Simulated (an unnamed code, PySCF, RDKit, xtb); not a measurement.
# Which structure has the formula CH4BeOS?

Given the formula CH4BeOS and nothing else, which arrangement of the atoms is the most stable in the gas at 298.15 K, and what are its properties?

The funnel: GFN2-xTB relaxations, single points with a density functional, relaxations at PBE0-D3(BJ)/def2-SVP, harmonic vibrations, and a last energy at a higher level. All values are calculated.

4 further runs of the same task are left out: 4 set aside as unsound or not needed.

### Step 1. Drawing up candidates

All bonding patterns within simple valence rules are listed by program: one Lewis structure each, at most two rings and one unusual centre or charged pair. O–O, O–halogen and N–halogen bonds and N–N–N chains are not drawn. That gives 59 candidates.

c084 O[S@@H]1[Be][CH2]1; c101 [BeH]/[CH]=[SH]\O; c109 [BeH]/[SH]=C/O; c116 O[CH2][Be][SH]; c158 [CH3][BeH-][O+]=S; c173 [BeH2-][O+]1CS1; c179 C=[S+][BeH-][OH]; c190 C[O+]1[BeH-][S]1; c202 [BeH2-][S@+]1CO1; c210 [BeH2-]/[O+]=C\S; c238 [BeH][S@@H]1CO1; c296 [BeH][S@](C)=O; c314 [BeH]/[CH]=[SH]/O; c317 [OH2+][BeH-][CH]=S; c332 [BeH][O][SH]=C; c339 [BeH][S@H](=C)=O; c342 O[C@@H]1[BeH-][SH+]1; c349 [BeH-]1[CH2]O[SH+]1; c368 [CH3][Be][SH]=O; c381 [BeH][CH2]SO; c418 [CH3][Be][O]S; c428 [BeH2-]/[S+]=C\O; c449 C[O][Be][SH]; c453 [BeH2-][SH+]C=O; c455 S[C@@H]1[BeH-][OH+]1; c458 [CH2+][Be-]([OH])[SH]; c484 [BeH][CH2][SH]=O; c489 [BeH-]1[CH2]S[OH+]1; c498 [OH][Be-]1[CH2][SH+]1; c500 [BeH][S]OC; c514 [CH3][Be-]1[O][SH+]1; c519 [BeH][C@H](O)S; c524 C[S@+]1[BeH-][O]1; c534 C=[SH][Be][OH]; c548 [BeH-]1[OH+]C[S]1; c560 O=[CH][BeH-][SH2+]; c582 C[S@@H]1[Be][O]1; c589 [BeH][S@](=C)O; c590 [CH3][Be-]1[OH+][S]1; c592 [CH3][Be][S]O; and 19 more.

Candidates are built by distance geometry, with a force field where one applies, in up to four conformers (letters a to d). 15 starts with atoms placed at random are added, to find patterns that the rules miss.

### Step 2. Cheap relaxation of all starts

All 85 starts are relaxed the same way. One of them, c961a (enumerated, embedded by distance geometry and UFF), in full:

File start.xyz:

```xyz
8
c961a
C     -0.748070     0.330212     0.709358
Be    -2.429838    -2.210920     0.908014
O     -1.788784     0.657391    -0.120834
S     -0.775226    -1.161062     1.424613
H     -1.737984    -2.501700    -0.757182
H      0.420774    -1.708533     0.992350
H     -0.016713     0.999758     0.899928
H     -1.499267     0.345439    -1.033513
```

The run is started by

```
$ xtb start.xyz --gfn 2 --opt
```

Output, cut to the lines that bear on the results:

```text
* xtb version 6.7.1
[...]
          :  # basis functions                  26          :
[...]
          :  # electrons                        22          :
[...]
          :  Hamiltonian                  GFN2-xTB          :
[...]
          :  net charge                          0          :
          :  unpaired electrons                  0          :
[...]
   *** convergence criteria satisfied after 109 iterations ***
[...]
   *** GEOMETRY OPTIMIZATION CONVERGED AFTER 29 ITERATIONS ***
[...]
   *** convergence criteria satisfied after 3 iterations ***
[...]
         ::                     SUMMARY                     ::
         :::::::::::::::::::::::::::::::::::::::::::::::::::::
         :: total energy             -12.149710949236 Eh    ::
         :: gradient norm              0.000395723209 Eh/a0 ::
         :: HOMO-LUMO gap              3.670196624964 eV    ::
         ::.................................................::
         :: SCC energy               -12.223003545069 Eh    ::
         :: -> isotropic ES           -0.020844442086 Eh    ::
         :: -> anisotropic ES          0.004621842877 Eh    ::
         :: -> anisotropic XC         -0.008980874914 Eh    ::
         :: -> dispersion             -0.004102384225 Eh    ::
         :: repulsion energy           0.073292595833 Eh    ::
         :: add. restraining           0.000000000000 Eh    ::
         :: total charge               0.000000000000 e     ::
         :::::::::::::::::::::::::::::::::::::::::::::::::::::
[...]
        11        2.0000           -0.3359555              -9.1418 (HOMO)
        12                         -0.2010783              -5.4716 (LUMO)
[...]
          | TOTAL ENERGY              -12.149710949236 Eh   |
          | GRADIENT NORM               0.000395723209 Eh/α |
          | HOMO-LUMO GAP               3.670196624964 eV   |
           -------------------------------------------------
[...]
```

### Step 3. Distinct minima at GFN2-xTB

72 of the 85 relaxations converged; 17 ended on a minimum already found. 55 distinct structures remain, the lowest 22 here:

| label | start | SMILES after | spin | energy (kcal/mol) | note |
| --- | --- | --- | --- | --- | --- |
| c179a | drawn | C[S][Be][OH] | singlet | 0.0 | bonds changed |
| c662a | drawn | [BeH][O]CS | singlet | 1.3 |  |
| c686b | drawn | [BeH]1[O][CH2][SH]1 ‡ | singlet | 2.2 | bonds changed |
| c548a | drawn | [BeH]1[OH][CH2][S]1 ‡ | singlet | 9.2 |  |
| c969a | drawn | [CH3][S]1[BeH][O]1 ‡ | singlet | 12.1 | bonds changed |
| c500a | drawn | [CH3][O]1[BeH][S]1 ‡ | singlet | 21.9 | bonds changed |
| c449a | drawn | [CH2][O][BeH][SH] ‡ | singlet | 22.4 | bonds changed |
| c438 | random and drawn | [CH2][O][BeH][SH] ‡ | singlet | 23.2 |  |
| c453a | drawn | [BeH]1[O][CH][S]1.[H][H] ‡ | singlet | 23.3 | fell apart |
| c784a | drawn and random | [OH][Be]1[CH2][SH]1 ‡ | singlet | 25.1 | bonds changed |
| c816a | drawn | [BeH2]1[OH][CH][S]1 ‡ | singlet | 27.4 | bonds changed |
| c849a | drawn | [SH][Be]1[CH2][OH]1 ‡ | singlet | 40.1 |  |
| c368a | drawn | [CH3][Be]1[O][SH]1 ‡ | singlet | 42.6 | bonds changed |
| c381a | drawn | [CH2]1[BeH]2[OH][S]12 ‡ | singlet | 42.6 | bonds changed |
| c484a | drawn | [CH2]1[BeH]2[O][SH]12 ‡ | singlet | 43.0 | bonds changed |
| c101a | drawn | [SH][CH]1[BeH][OH]1 ‡ | singlet | 43.1 | bonds changed |
| c381b | drawn | [CH2]1[BeH]2[OH][S]12 ‡ | singlet | 44.5 | bonds changed |
| c279 | random | [OH][CH]1[BeH][SH]1 ‡ | singlet | 47.6 |  |
| c884a | drawn | [O][CH][H][BeH][SH] ‡ | singlet | 49.5 | loosely bound |
| c519a | drawn | [OH][CH]1[BeH][SH]1 ‡ | singlet | 49.9 |  |
| c590a | drawn | [CH3][Be]1[OH][S]1 ‡ | singlet | 50.6 |  |
| c741 | random | [CH2]1[BeH]2[SH][O]12 ‡ | singlet | 53.0 |  |

‡ marks the bonded skeleton alone, with all bonds drawn single: no Lewis structure was assigned that passes a check against the bond lengths.

### Step 4. Screening with a density functional

A choice of the minima (the low ones first, few conformers of a pattern, up to a cap) and the lowest that fell apart get a single point at r2SCAN-D4/def2-SVP on the tight-binding geometry, and one at HF/STO-3G for comparison. The lowest singlets are also tried as triplets at the same geometry (label ending in t). The first, c179a:

File input.yaml:

```yaml
crystal:
  periodic: [false, false, false]
  atoms:
    - {symbol: C, position_ang: [-1.543386, -0.264547, -0.922374]}
    - {symbol: Be, position_ang: [0.151314, -0.154293, 1.521881]}
    - {symbol: O, position_ang: [1.306024, 0.349145, 2.054901]}
    - {symbol: S, position_ang: [-1.497609, -0.855563, 0.812183]}
    - {symbol: H, position_ang: [-2.540287, -0.489684, -1.287598]}
    - {symbol: H, position_ang: [-0.805698, -0.799608, -1.510634]}
    - {symbol: H, position_ang: [-1.364616, 0.803543, -0.966813]}
    - {symbol: H, position_ang: [2.101267, 0.684661, 2.433362]}
basis:
  gaussian: {orbitals: def2-SVP}
hamiltonian: {xc: {name: r2SCAN}, dispersion: d4}
scf: {lower_state_search: off}
```

The run is started by

```
$ dft run input.yaml --threads 1 --pin off --max-ram 2610MiB --events-out events.jsonl --progress --plain --runs-dir runs
```

Output, cut to the lines that bear on the results:

```text
Warning: RAYON_NUM_THREADS=1 ignored (pool sized by the plan → 1); use --threads N
Functional definition: r2SCAN
  name "r2SCAN"
[...]
872 factors; their error is unknown
[...]
mean field -14379.47749895 eV, -528.4360513264 hartree, gradient 2.5e-6 eV, S^2 0.000000; 0 other end points of the search recorded, 0 dependent functions left out
reference -14379.47751153 eV, -528.4360517888 hartree; 19, 19 occupied and 56, 56 virtual orbitals, 872 factors
Total energy: -14379.50842726 eV, -528.4371879210 hartree
Checks for a lower state left out: stability, starts, cluster_reference, orbital_swaps, neighbouring_geometries, increment
```

Run time: 2 s. Hardware: 1 thread of Arm Neoverse V1, shared host.

Relative energies in kcal/mol, each column from its lowest structure that stays in one piece:

| label | SMILES | spin | GFN2-xTB | HF/STO-3G | r2SCAN-D4/def2-SVP |
| --- | --- | --- | --- | --- | --- |
| c179a | C[S][Be][OH] | singlet | 0.0 | 0.0 | 0.0 |
| c784a | [OH][Be]1[CH2][SH]1 ‡ | singlet | 25.1 | 40.0 | 26.7 |
| c662a | [BeH][O]CS | singlet | 1.3 | 35.4 | 40.1 |
| c686b | [BeH]1[O][CH2][SH]1 ‡ | singlet | 2.2 | 36.5 | 44.8 |
| c548a | [BeH]1[OH][CH2][S]1 ‡ | singlet | 9.2 | 24.1 | 47.0 |
| c449a | [CH2][O][BeH][SH] ‡ | singlet | 22.4 | 61.6 | 54.1 |
| c438 | [CH2][O][BeH][SH] ‡ | singlet | 23.2 | 63.1 | 55.6 |
| c969a | [CH3][S]1[BeH][O]1 ‡ | singlet | 12.1 | 52.4 | 59.8 |
| c453a | [BeH]1[O][CH][S]1.[H][H] ‡ | singlet | 23.3 | 87.6 | 65.7 |
| c500a | [CH3][O]1[BeH][S]1 ‡ | singlet | 21.9 | 45.2 | 71.5 |
| c816a | [BeH2]1[OH][CH][S]1 ‡ | singlet | 27.4 | 99.5 | 98.3 |
| c179at | C[S][Be][OH] | triplet | – | – | 112.4 |
| c784at | [OH][Be]1[CH2][SH]1 ‡ | triplet | – | – | 136.6 |
| c662at | [BeH][O]CS | triplet | – | – | 164.2 |

‡ marks the bonded skeleton alone, with all bonds drawn single: no Lewis structure was assigned that passes a check against the bond lengths.

(Continued in part 2 of 3.)
